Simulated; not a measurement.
**AlGaAs2 interface cell: levels of theory**

The task, for AlGaAs2 interface cell: compare levels of theory; the runs are relaxing the atoms and single point.

Program: an electronic-structure code. Level of theory: DFT PBEsol, scalar-relativistic, plane waves, PAW, and further levels as typed in the inputs. These are calculated values, not measurements.

### 1 The system as given

Symmetry: P-4m2, No. 115, tetragonal system. The conventional cell has a = 3.997 Å, b = 3.997 Å, c = 5.653 Å, α = 90.00°, β = 90.00°, γ = 90.00°. Around Ga (site symmetry -4m2) lie 4 As at 2.45 Å. As (site symmetry 2mm) has 2 Ga at 2.45 Å and 2 Al at 2.45 Å as nearest neighbours. Al (site symmetry -4m2) has 4 As at 2.45 Å as nearest neighbours.

Coordinates:

```xyz
4
Lattice="3.9973 0.0000 0.0000 0.0000 3.9973 0.0000 0.0000 0.0000 5.6530" Properties=species:S:1:pos:R:3 pbc="T T T"
Ga    0.0000    0.0000    0.0000
As    1.9986    0.0000    1.4132
Al    1.9986    1.9986    2.8265
As    0.0000    1.9986    4.2397
```

### 2 Relaxing the atoms: AlGaAs2 interface cell, no spin

Contents of input.yaml:

```yaml
crystal:
  lattice:
    - [3.997274634, 0.0, 0.0]
    - [0.0, 3.997274634, 0.0]
    - [0.0, 0.0, 5.653]
  atoms:
    - { symbol: Ga, position: [0.0, 0.0, 0.0] }
    - { symbol: As, position: [0.5, 0.0, 0.25] }
    - { symbol: Al, position: [0.5, 0.5, 0.5] }
    - { symbol: As, position: [0.0, 0.5, 0.75] }
scf:
  occupations: { method: fixed }
  n_extra_bands: 4
output:
  forces: true
  stress: false
  write_density: true
  write_potential: true
  elf: true
  volumetric_format: npy
kpoints:
  mp_grid: { grid: [6, 6, 4] }
hamiltonian:
  xc: pbesol
relax:
  f_tol: 0.01
  max_steps: 120
```

On the command line:

```bash
dft run input.yaml --threads 4 --pin off --max-ram 11264MiB --backend cpu --events-out ev --progress --plain --runs-dir out
```

Output:

```text
Warning: RAYON_NUM_THREADS=4 ignored (pool sized by the plan → 4); use --threads N
scf.n_extra_bands = 4 over 23 filled bands (N_el = 46.0): the run solves 27 bands
Engine: dft, x86_64-unknown-linux-gnu
Pseudopotentials: kind: paw
Pseudopotential: Ga, paw, valence charge 13, recommended cutoff 420 eV (normal), Ga.paw
Pseudopotential: As, paw, valence charge 15, recommended cutoff 420 eV (normal), As.paw
Pseudopotential: Al, paw, valence charge 3, recommended cutoff 420 eV (normal), Al.paw
Functional definition: PBEsol
  exchange = pbesol_x
  correlation = pbesol_c
Crystal: 4 atoms, lattice volume = 90.325 Å³
Basis set: ecut = 420 eV, 1787 PW (Γ), exchange–correlation on 54×54×80 points (8 copies of the dense FFT grid, shifted against one another)
Bands: 27, of which v1, the nominal top of the filled ones, is band 23 counted from 1 (22 counted from 0)
Symmetry: 8 space group operations
Space group: P-4m2 (ITA 115), of the structure as read, at distance tolerance 4.5e-5 Å
k-points: 30 of 144 (time reversal used)
Non-local potential: Ga, projectors of the file, l = 0: 2, l = 1: 2, l = 2: 3, l = 3: 1
Non-local potential: As, projectors of the file, l = 0: 2, l = 1: 2, l = 2: 3, l = 3: 1
Non-local potential: Al, projectors of the file, l = 0: 2, l = 1: 2, l = 2: 1
PAW form: soft (Blöchl's): semilocal exchange-correlation on the pseudo side does not see the compensation charge
PAW frozen core: Ga, regenerated for the run's functional, and the local potential with it (the file was generated under x = pbe(κ = 0.804, μ = 0.2195149727645171), c = pbe(β = 0.06672455060314922))
PAW frozen core: As, regenerated for the run's functional, and the local potential with it (the file was generated under x = pbe(κ = 0.804, μ = 0.2195149727645171), c = pbe(β = 0.06672455060314922))
PAW frozen core: Al, regenerated for the run's functional, and the local potential with it (the file was generated under x = pbe(κ = 0.804, μ = 0.2195149727645171), c = pbe(β = 0.06672455060314922))
PAW one-centre angular grid: Ga, 590 points (default); XC on 64 Gauss nodes
PAW one-centre angular grid: As, 590 points (default); XC on 64 Gauss nodes
PAW one-centre angular grid: Al, 110 points (default); XC on 64 Gauss nodes
Initial density: superposition of atomic densities (neutral atoms: chi_scale 0, normalization atom), corrected by the library's trained network
Initial wavefunctions: pseudopotential atomic-orbital guess
Functional: x = pbesol(κ = 0.804, μ = 0.12345679012345678), c = pbesol(β = 0.046)
SCF iter   1: F=—  HF=-13895.276567 eV  |F-HF|=—  |Δ(HF+E_count)|=         —  Δρ=2.86e-3  dr2=1.25e-2  ethr=1.77e-3  ⟨swp⟩=5.0  Hψ=2993  notcnv=0  defer=52
preconditioner: auto → Resta (q_TF=auto, 2.438 Å⁻¹)  ε∞=3.7  [insulator: Δε(μ)=1.007 eV  Ē_g=12.125 eV  n_scr=20 (ndim 8)  ℏωp=19.9 eV  f_vac=0.035  ε∞_Penn≈3.7]
SCF iter   2: F=—  HF=-13895.271921 eV  |F-HF|=—  |Δ(HF+E_count)|=   4.65e-3  Δρ=1.56e-3  dr2=3.57e-3  ethr=2.71e-5  ⟨swp⟩=3.0  Hψ=1800  notcnv=0  defer=60
SCF iter   3: F=—  HF=-13895.271411 eV  |F-HF|=—  |Δ(HF+E_count)|=   5.11e-4  Δρ=4.88e-4  dr2=3.77e-4  ethr=7.76e-6  ⟨swp⟩=2.8  Hψ=1204  notcnv=0  defer=60
SCF iter   4: F=—  HF=-13895.271475 eV  |F-HF|=—  |Δ(HF+E_count)|=   6.45e-5  Δρ=1.82e-4  dr2=4.45e-5  ethr=8.19e-7  ⟨swp⟩=2.9  Hψ=1542  notcnv=0  defer=60
SCF iter   5: F=—  HF=-13895.271473 eV  |F-HF|=—  |Δ(HF+E_count)|=   2.31e-6  Δρ=1.13e-4  dr2=9.02e-6  ethr=9.67e-8  ⟨swp⟩=2.0  Hψ=1196  notcnv=0  defer=60
SCF iter   6: F=-13895.271482 eV  HF=-13895.271481 eV  |F-HF|=3.68e-7  |Δ(HF+E_count)|=   8.68e-6  Δρ=2.19e-5  dr2=4.13e-7  ethr=5.43e-9  ⟨swp⟩=8.6  Hψ=6309  notcnv=0
SCF 1 converged in 6 iterations: F = -13895.271482 eV  dr2 = 4.13e-7
relax step   1: F+E_penalty+E_count = -13895.27148180 eV  Δ(F+E_penalty+E_count) = +0.000e0 eV  max|allowed force component| = 1.136e-2 eV/Å  Δτ_max = 0.0000 Å  (6 SCF iters, dr2 threshold 2.50e-6 eV, accepted)
Initial density: handed on by an earlier stage of this run
Initial wavefunctions: those handed on with the density
iter 1 solved again at ethr=4.77e-9 eV; its pass at ethr=3.10e-3 eV (dr2=2.20e-6 eV) is discarded
SCF iter   1: F=—  HF=-13895.271453 eV  |F-HF|=—  |Δ(HF+E_count)|=         —  Δρ=5.39e-5  dr2=2.27e-6  ethr=4.77e-9  ⟨swp⟩=1.9  Hψ=2508  notcnv=0  defer=1
preconditioner: auto → Resta (q_TF=auto, 2.438 Å⁻¹)  ε∞=3.7  [insulator: Δε(μ)=1.036 eV  Ē_g=12.145 eV  n_scr=20 (ndim 8)  ℏωp=19.9 eV  f_vac=0.028  ε∞_Penn≈3.7]
SCF iter   2: F=—  HF=-13895.271492 eV  |F-HF|=—  |Δ(HF+E_count)|=   3.86e-5  Δρ=3.06e-5  dr2=5.86e-7  ethr=4.77e-9  ⟨swp⟩=2.9  Hψ=1484  notcnv=0  defer=1
SCF iter   3: F=-13895.271492 eV  HF=-13895.271492 eV  |F-HF|=1.59e-9  |Δ(HF+E_count)|=   2.52e-7  Δρ=9.82e-6  dr2=7.09e-8  ethr=2.17e-10  ⟨swp⟩=5.9  Hψ=4956  notcnv=0
SCF 2 converged in 3 iterations: F = -13895.271492 eV  dr2 = 7.09e-8
relax step   2: F+E_penalty+E_count = -13895.27149219 eV  Δ(F+E_penalty+E_count) = -1.038e-5 eV  max|allowed force component| = 7.062e-4 eV/Å  Δτ_max = 0.0010 Å  (3 SCF iters, accepted)
NSCF: frozen V_eff on 30 k-points
the band table was solved once a step of the walk had ended and its energy, with any forces and stress, was formed, with the checks that follow a solve (3984 applications of the Hamiltonian). They found nothing against the state; the energy, forces and stress were not computed again (output.eigenvalues in the input reference)
SCF converged after 3 iterations
Free energy (F): -13895.271492 eV
Harris-Foulkes:  -13895.271492 eV  (|F-HF|=1.59e-9)
Internal energy: -13895.271492 eV  (E = F + TS)
E sigma→0 (E₀):  -13895.271492 eV
Fermi energy:    7.186406 eV
--- Per-component energies (eV) ---
  E_band       = -590.568295
  E_kinetic    = 346.315870
  E_local      = -6320.107090  (includes V_loc(G=0)·N_el)
  E_nonlocal   = -899.661783
  E_hartree    = 3241.560229
  E_xc         = -265.277606
  E_vxc        = -245.843474  (∫ρ·V_xc dr)
  E_paw        = -5991.284198  (= ΣΔE_a)
  E_vpaw       = 45.594386  (= ΣTr[D̂ρ^β])
  E_aug_tail   = -0.000132  (compensation charges beyond the density's cutoff)
  E_ewald      = -4009.631756
  E_core_change = 2.814974  (= ΣΔE_core)
  E_smearing   = -0.000000  (= −TS)
  E_closure    = 0.000000  (closes the sum)
  Σ components = -13895.271492   (vs F -13895.271492, Δ=0.00e0)
--- Forces (eV/Å), atoms counted from 1 ---
  atom   1  Ga     0.00000000    -0.00000000    -0.00000000
  atom   2  As    -0.00000000     0.00000000    -0.00070618
  atom   3  Al     0.00000000    -0.00000000    -0.00000000
  atom   4  As    -0.00000000     0.00000000     0.00070618
  max |Σ_I F_I| component: 2.04e-16 eV/Å
--- Band table (eV; the first three rows and the last of 30) ---
  k-point 0: bands = ["-27.6075", "-27.6075", "-27.6057", "-27.6053", "-27.5829", "-27.5820", "-27.5820", "-27.5820", "-27.5746", "-27.5746", "-7.4664", "-7.3877", "-7.3877", "-7.3473", "-7.3248", "-5.1541", "-2.8984", "1.0343", "4.7462", "4.7462", "7.1358", "7.1864", "7.1864", "8.2384", "8.5868", "9.2794", "11.1707"]
  k-point 1: bands = ["-27.6075", "-27.6075", "-27.6057", "-27.6054", "-27.5828", "-27.5821", "-27.5820", "-27.5820", "-27.5746", "-27.5746", "-7.4690", "-7.3880", "-7.3880", "-7.3467", "-7.3248", "-4.9362", "-3.4077", "1.8083", "4.9812", "4.9812", "5.5329", "6.6112", "6.6112", "8.6447", "9.5323", "10.1793", "10.4935"]
  k-point 2: bands = ["-27.6075", "-27.6075", "-27.6055", "-27.6055", "-27.5825", "-27.5824", "-27.5821", "-27.5821", "-27.5746", "-27.5746", "-7.4714", "-7.3882", "-7.3882", "-7.3461", "-7.3248", "-4.4533", "-4.1238", "3.1142", "3.9422", "5.5539", "5.5539", "5.7723", "5.7723", "9.1702", "9.5675", "10.6270", "10.7060"]
  k-point 29: bands = ["-27.6081", "-27.6077", "-27.6038", "-27.6038", "-27.5831", "-27.5831", "-27.5827", "-27.5823", "-27.5732", "-27.5732", "-7.4468", "-7.4468", "-7.3611", "-7.3469", "-7.3308", "-2.8519", "-2.8519", "0.7626", "1.8720", "3.7018", "3.8847", "4.0663", "4.0663", "11.5755", "11.5755", "12.0089", "12.6113"]
--- Relaxed structure (2 steps of the walk, 2 accepted, 0 SCFs on fresh bases) ---
  F+E_penalty+E_count = -13895.27149219 eV   max|allowed force component| = 7.062e-4 eV/Å
  atoms:
    - { symbol: Ga, position: [-8.281122502216247e-36, 2.8607514098565216e-35, 4.794808829318532e-21] }
    - { symbol: As, position: [0.49999999999999994, 1.0539610457366133e-35, 0.2501687189778599] }
    - { symbol: Al, position: [0.49999999999999994, 0.49999999999999994, 0.5] }
    - { symbol: As, position: [6.622609869446649e-21, 0.49999999999999994, 0.74983128102214] }
```

Wall time 4.5 s (4 threads of Intel Xeon Platinum 8375C at 2.90GHz (Ice Lake), shared host); peak memory 0.46 GiB.

The steps of the relaxation:

```
step  E - E(step 1) (eV/cell)  largest force component (eV/Å)
   1                   0.0000                          0.0114
   2                   0.0000                          0.0007
```

Step 1 is the start.

Density in a lattice plane of the grid's cell (edges 4.00 and 5.65 Å, at 0.000 of the third edge), which holds Ga and As.

Values in e/Å³, 12 rows by 8 columns:
```
 6.94  1.39  0.21  0.08  0.05  0.08  0.21  1.39
 0.42  0.26  0.10  0.04  0.02  0.04  0.10  0.26
 0.13  0.10  0.05  0.02  0.02  0.02  0.05  0.10
 0.05  0.04  0.03  0.03  0.02  0.03  0.03  0.04
 0.02  0.03  0.03  0.05  0.06  0.05  0.03  0.03
 0.02  0.03  0.06  0.13  0.18  0.13  0.06  0.03
 0.02  0.05  0.14  0.38  0.58  0.38  0.14  0.05
 0.05  0.10  0.31  2.11  8.20  2.11  0.31  0.10
 0.13  0.19  0.49  6.78 32.23  6.78  0.49  0.19
 0.42  0.37  0.53  2.11  7.75  2.11  0.53  0.37
 6.94  1.43  0.45  0.49  0.60  0.49  0.45  1.43
52.31  5.79  0.39  0.19  0.14  0.19  0.39  5.79
```
Columns run along the first of these edges and rows up along the second, over one cell in 8 and 12 even steps from the bottom left corner. Atoms in the plane (fractional): Ga at (1.00, 0.00), As at (0.50, 0.25).

ELF in the same plane.

Ten even steps from '0' (0.01) to '9' (0.76):
```
0013333333333310
1223321111123322
3333210000012333
3332110000011233
3221100000001122
1110000000000011
0000000000000000
0000000111000000
0000012343210000
0000245777542000
0002467888764200
0014678888876410
0135777656777531
1247775323577742
3468874232478864
3468986323689864
3347998656899743
1134899888998431
0013589888985310
6012356666653210
```
Columns run along the first of these edges and rows up along the second, over one cell in 16 and 20 even steps from the bottom left corner. Atoms in the plane (fractional): Ga at (1.00, 0.00), As at (0.50, 0.25).

Both are smooth fields of the valence electrons: close to the nuclei they are not physical.

Maxima of ELF outside the ion cores: 0.92 on the Al–As line, 1.1 Å from Al; 0.77 on the As–Ga line, 1.2 Å from As.

### 3 Single point: LDA

It takes the final geometry of step 2.

Contents of input.yaml:

```yaml
crystal:
  lattice:
    - [3.997274634, 0.0, 0.0]
    - [0.0, 3.997274634, 0.0]
    - [0.0, 0.0, 5.653]
  atoms:
    - { symbol: Ga, position: [0.0, 0.0, 0.0] }
    - { symbol: As, position: [0.5, 0.0, 0.250168719] }
    - { symbol: Al, position: [0.5, 0.5, 0.5] }
    - { symbol: As, position: [0.0, 0.5, 0.749831281] }
scf:
  occupations: { method: fixed }
  n_extra_bands: 4
output: {}
kpoints:
  mp_grid: { grid: [6, 6, 4] }
hamiltonian:
  xc: lda
```

On the command line:

```bash
dft run input.yaml --threads 4 --pin off --max-ram 11264MiB --backend cpu --events-out ev --progress --plain --runs-dir out
```

Output (excerpt; [...] marks lines left out):

```text
Warning: RAYON_NUM_THREADS=4 ignored (pool sized by the plan → 4); use --threads N
scf.n_extra_bands = 4 over 23 filled bands (N_el = 46.0): the run solves 27 bands
[...]
[... 4 set-up lines as earlier in the session ...]
Functional definition: SPW92
[...]
Crystal: 4 atoms, lattice volume = 90.325 Å³
Basis set: ecut = 420 eV, 1787 PW (Γ)
Bands: 27, of which v1, the nominal top of the filled ones, is band 23 counted from 1 (22 counted from 0)
[... 2 set-up lines as earlier in the session ...]
k-points: 30 of 144 (time reversal used)
[...]
SCF iter   1: F=—  HF=-13768.753575 eV  |F-HF|=—  |Δ(HF+E_count)|=         —  Δρ=4.52e-3  dr2=1.18e-2  ethr=1.77e-3  ⟨swp⟩=5.0  Hψ=2989  notcnv=0  defer=53
[...]
SCF iter   7: F=-13768.748684 eV  HF=-13768.748684 eV  |F-HF|=1.04e-8  |Δ(HF+E_count)|=   7.82e-8  Δρ=4.56e-6  dr2=2.11e-8  ethr=2.17e-10  ⟨swp⟩=3.0  Hψ=2308  notcnv=0
[...]
SCF converged after 7 iterations
Free energy (F): -13768.748684 eV
[...]
E sigma→0 (E₀):  -13768.748684 eV
Fermi energy:    7.020671 eV
[...]
```

Wall time 1.5 s (4 threads of Intel Xeon Platinum 8375C at 2.90GHz (Ice Lake), shared host); peak memory 0.4 GiB.

### 4 Single point: PBE

It takes the final geometry of step 2.

input.yaml: that of step 3 with these lines changed.

```diff
@@ -17,2 +17,2 @@
 hamiltonian:
-  xc: lda
+  xc: pbe
```

On the command line:

```bash
dft run input.yaml --threads 4 --pin off --max-ram 11264MiB --backend cpu --events-out ev --progress --plain --runs-dir out
```

Output (excerpt; [...] marks lines left out):

```text
[... 36 lines left out ...]
SCF 1 converged in 7 iterations: F = -14034.409847 eV  dr2 = 5.39e-8
SCF converged after 7 iterations
Free energy (F): -14034.409847 eV
Harris-Foulkes:  -14034.409847 eV  (|F-HF|=1.06e-7)
Internal energy: -14034.409847 eV  (E = F + TS)
E sigma→0 (E₀):  -14034.409847 eV
Fermi energy:    7.299466 eV
--- Per-component energies (eV) ---
  E_band       = -584.296630
  E_kinetic    = 346.436318
  E_local      = -6314.152476  (includes V_loc(G=0)·N_el)
  E_nonlocal   = -905.481842
  E_hartree    = 3243.633564
  E_xc         = -267.604023
  E_vxc        = -245.989063  (∫ρ·V_xc dr)
  E_paw        = -6127.609504  (= ΣΔE_a)
  E_vpaw       = 47.616142  (= ΣTr[D̂ρ^β])
  E_aug_tail   = -0.000129  (compensation charges beyond the density's cutoff)
  E_ewald      = -4009.631756
  E_smearing   = -0.000000  (= −TS)
  E_closure    = 0.000000  (closes the sum)
  Σ components = -14034.409847   (vs F -14034.409847, Δ=0.00e0)
```

Run time: 2 s. Hardware: 4 threads of Intel Xeon Platinum 8375C at 2.90GHz (Ice Lake), shared host; peak memory 0.4 GiB.

(Continued in part 2 of 2.)
